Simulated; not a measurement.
This script makes vertical energies of changing the electron count of CH5BrSSi, SMILES CS[SiH2]Br with the program, Python API.

The script, `ip_ch5brssi.py`:
```python
'''Vertical ionisation energy and electron affinity of CH5BrSSi.'''

import dft as az


def energy_of(molecule, charge=0, unpaired=0):
    calc = molecule.calculation().basis(gaussian='def2-SVPD').correlation('MP2')
    if charge:
        calc = calc.charge(charge)
    if unpaired:
        calc = calc.spin('collinear', total=unpaired)
    report = calc.run(threads=1).report
    if report['published_state_doubts']:
        print('  doubts:', report['published_state_doubts'])
    return report['free_energy_ev']

geometry_ang = [
    ('C', [-0.8031, 1.1685, 0.5302]),
    ('S', [0.5187, 1.0146, -0.6362]),
    ('Si', [0.7855, -1.1044, -0.7181]),
    ('Br', [1.5715, -1.7921, 1.277]),
    ('H', [-0.5775, 0.8481, 1.4974]),
    ('H', [-1.1065, 2.29, 0.5929]),
    ('H', [-1.7082, 0.675, 0.1709]),
    ('H', [1.8797, -1.4117, -1.7354]),
    ('H', [-0.4717, -1.7343, -0.9957]),
]
ch5brssi = az.Crystal.molecule()
for symbol, xyz in geometry_ang:
    ch5brssi = ch5brssi.atom(symbol, xyz)

# delta-SCF style differences, no relaxation
parent = energy_of(ch5brssi, 0, 0)
cation = energy_of(ch5brssi, 1, 1)
print(f'E(N)   = {parent:.5f} eV')
print(f'E(N-1) = {cation:.5f} eV  (1 unpaired)')
print(f'vertical ionisation energy {cation - parent:.3f} eV')
anion = energy_of(ch5brssi, -1, 1)
print(f'E(N+1) = {anion:.5f} eV  (1 unpaired)')
print(f'vertical electron affinity {parent - anion:.3f} eV' + ('' if anion < parent else ' (unbound in this basis)'))
print(f'fundamental gap IP - EA = {cation + anion - 2 * parent:.3f} eV')
```

What does it cost to change the electron count at this fixed geometry?

At this unrelaxed geometry removing an electron costs 9.35 eV and an added one is unbound in this basis (by 1.26 eV).

The run itself:

```console
$ python ip_ch5brssi.py
E(N)   = -89792.28243 eV
E(N-1) = -89782.93251 eV  (1 unpaired)
vertical ionisation energy 9.350 eV
E(N+1) = -89791.02635 eV  (1 unpaired)
vertical electron affinity -1.256 eV (unbound in this basis)
fundamental gap IP - EA = 10.606 eV
```

Total energies depend on the basis set; only differences at equal settings carry meaning. The geometry is a force-field or estimated start, not a minimum of this method, and the basis set is short of its limit. All parts are taken at fixed geometry, without zero-point energy. At an unrelaxed start these energies can be a whole eV from those at the minimum, and a small affinity can change sign. A negative electron affinity means that the anion is unbound here; its size hangs on the basis and tends to about zero as the basis grows, and so does its part in any gap built on it. Wall time of the script: 95 s on 1 thread of Intel(R) Xeon(R) 6975P-C (Granite Rapids) (shared host), peak memory 0.66 GiB.

(Lines on the test bed's own set-up are left out of the output.)
